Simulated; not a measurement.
Debugging a geometry optimisation of C3H7BFP, SMILES F[C@@H]1C[C@H]1BP (the Python package of the program (0.2.0)).

Run as a notebook:

```python
import dft as az
import numpy as np
```

```python
GEOMETRY = """
F    -1.47340    1.67240    1.21870
C    -1.08120    0.97540    0.08990
C    -1.64070   -0.43510    0.03780
C    -0.17530   -0.20690    0.38940
B     0.86420   -0.55730   -0.76980
P     2.74980   -0.26270   -0.49040
H    -0.98570    1.49480   -0.88840
H    -2.28740   -0.69850    0.90160
H    -1.86250   -0.78600   -0.99340
H     0.07650   -0.36650    1.45930
H     0.49020   -0.96410   -1.81460
H     2.56000    1.06780    0.06150
H     2.76540   -0.93330    0.79820
"""
```

```python
system = az.Crystal.molecule()
for line in GEOMETRY.strip().splitlines():
    symbol, *xyz = line.split()
    system = system.atom(symbol, [float(v) for v in xyz])

job = (
    system.calculation()
    .basis(gaussian="def2-SVP")
    .functional("cam_b3lyp")
    .hubbard("F", "p", u_eff=4.0)
)
symbols = [site.symbol for site in system.cartesian_sites]
start = np.array([site.position_ang for site in system.cartesian_sites], dtype=float)
def progress(event):
    if event["event"] == "relax_step":
        row = event["data"]
        print(f"step {row['step']:3d}  E = {row['lagrangian_ev']:.6f} eV  largest force component {row['allowed_force_max_ev_ang']:.4f} eV/A")
```

```python
summary = job.relax(force_tolerance=0.005, max_steps=30).session().plan().execute(on_event=progress).report
end = np.array(summary["positions_ang"])
```

    Traceback (most recent call last):
      File "<cell 4>", line 1, in <module>
        summary = job.relax(force_tolerance=0.005, max_steps=30).session().plan().execute(on_event=progress).report
                  ~~~~~~~~~~~~~~~~~~~~~~~~~~~~~~~~~~~~~~~~~~~~~~~~~~~~~~^^
      ...
    dft.RefusalError: invalid value for `basis.gaussian`: such a run doesn't read hamiltonian.hubbard; remove what it names

Find the fault and give the corrected session.

The fault: a Hubbard U isn't read in a Gaussian basis. Mended:

```diff
--- before
+++ after
@@
     .functional("cam_b3lyp")
-    .hubbard("F", "p", u_eff=4.0)
 )
@@
 # %%
-summary = job.relax(force_tolerance=0.005, max_steps=30).session().plan().execute(on_event=progress).report
+summary = job.relax(force_tolerance=0.005, max_steps=100).session().plan().execute(on_event=progress).report
 end = np.array(summary["positions_ang"])
```

Run as a notebook:

(earlier cells as before)

**Cell 3**
```python
system = az.Crystal.molecule()
for line in GEOMETRY.strip().splitlines():
    symbol, *xyz = line.split()
    system = system.atom(symbol, [float(v) for v in xyz])

job = (
    system.calculation()
    .basis(gaussian="def2-SVP")
    .functional("cam_b3lyp")
)
symbols = [site.symbol for site in system.cartesian_sites]
start = np.array([site.position_ang for site in system.cartesian_sites], dtype=float)
def progress(event):
    if event["event"] == "relax_step":
        row = event["data"]
        print(f"step {row['step']:3d}  E = {row['lagrangian_ev']:.6f} eV  largest force component {row['allowed_force_max_ev_ang']:.4f} eV/A")
```

**Cell 4**
```python
summary = job.relax(force_tolerance=0.005, max_steps=100).session().plan().execute(on_event=progress).report
end = np.array(summary["positions_ang"])
```
Output:
```text
step   1  E = -15894.241505 eV  largest force component 1.9036 eV/A
step   2  E = -15894.563910 eV  largest force component 0.8232 eV/A
step   3  E = -15894.648348 eV  largest force component 0.4383 eV/A
step   4  E = -15894.678842 eV  largest force component 0.4263 eV/A
step   5  E = -15894.711094 eV  largest force component 0.4997 eV/A
step   6  E = -15894.760819 eV  largest force component 0.6098 eV/A
step   7  E = -15894.816104 eV  largest force component 0.7265 eV/A
step   8  E = -15894.893271 eV  largest force component 0.4647 eV/A
step   9  E = -15894.945917 eV  largest force component 0.4066 eV/A
step  10  E = -15894.992004 eV  largest force component 0.2469 eV/A
step  11  E = -15895.016696 eV  largest force component 0.2858 eV/A
step  12  E = -15895.027380 eV  largest force component 0.3514 eV/A
step  13  E = -15895.035325 eV  largest force component 0.1451 eV/A
step  14  E = -15895.035698 eV  largest force component 0.2540 eV/A
step  15  E = -15895.037134 eV  largest force component 0.0966 eV/A
step  16  E = -15895.038325 eV  largest force component 0.0354 eV/A
step  17  E = -15895.038625 eV  largest force component 0.0171 eV/A
step  18  E = -15895.038767 eV  largest force component 0.0236 eV/A
step  19  E = -15895.038830 eV  largest force component 0.0111 eV/A
step  20  E = -15895.038847 eV  largest force component 0.0093 eV/A
step  21  E = -15895.038860 eV  largest force component 0.0030 eV/A
```

**Cell 5**
```python
print(f"E = {summary['free_energy_ev']:.6f} eV = {summary['free_energy_ev'] / 27.211386246:.7f} Ha")
print("converged:", summary["converged"], " doubts:", summary["published_state_doubts"] or "none")
```
Output:
```text
E = -15895.038984 eV = -584.1319086 Ha
converged: True  doubts: none
```

**Cell 6**
```python
print("final positions (A) and the move of each atom")
for symbol, xyz, old in zip(symbols, end, start):
    print(f"{symbol:2s} {xyz[0]:10.5f} {xyz[1]:10.5f} {xyz[2]:10.5f}   {np.linalg.norm(xyz - old):7.4f}")
```
Output:
```text
final positions (A) and the move of each atom
F    -1.86168    1.52585    1.24380    0.4158
C    -1.35302    0.89555    0.15564    0.2908
C    -1.66201   -0.52770   -0.01390    0.1082
C    -0.24367   -0.10121    0.41511    0.1285
B     0.91354   -0.20592   -0.59175    0.3970
P     2.64202   -0.81716   -0.14358    0.6628
H    -1.28927    1.56521   -0.70682    0.3607
H    -2.27478   -0.98647    0.76497    0.3190
H    -1.80300   -0.92974   -1.01918    0.1577
H    -0.05752   -0.23739    1.48483    0.1878
H     0.68182   -0.01504   -1.76317    0.9696
H     3.45099    0.03088   -0.94050    1.6950
H     2.85648   -0.19686    1.11436    0.8066
```

What to keep in mind:
- Total energies depend on the basis set; only differences at equal settings carry meaning.
- The end point is the stationary point reached from this start; no frequency run checks that it is a minimum, and the basis set is modest.
- The whole script took 3.2 min on 1 thread of Arm Neoverse V1 (shared host), peak memory 0.43 GiB.
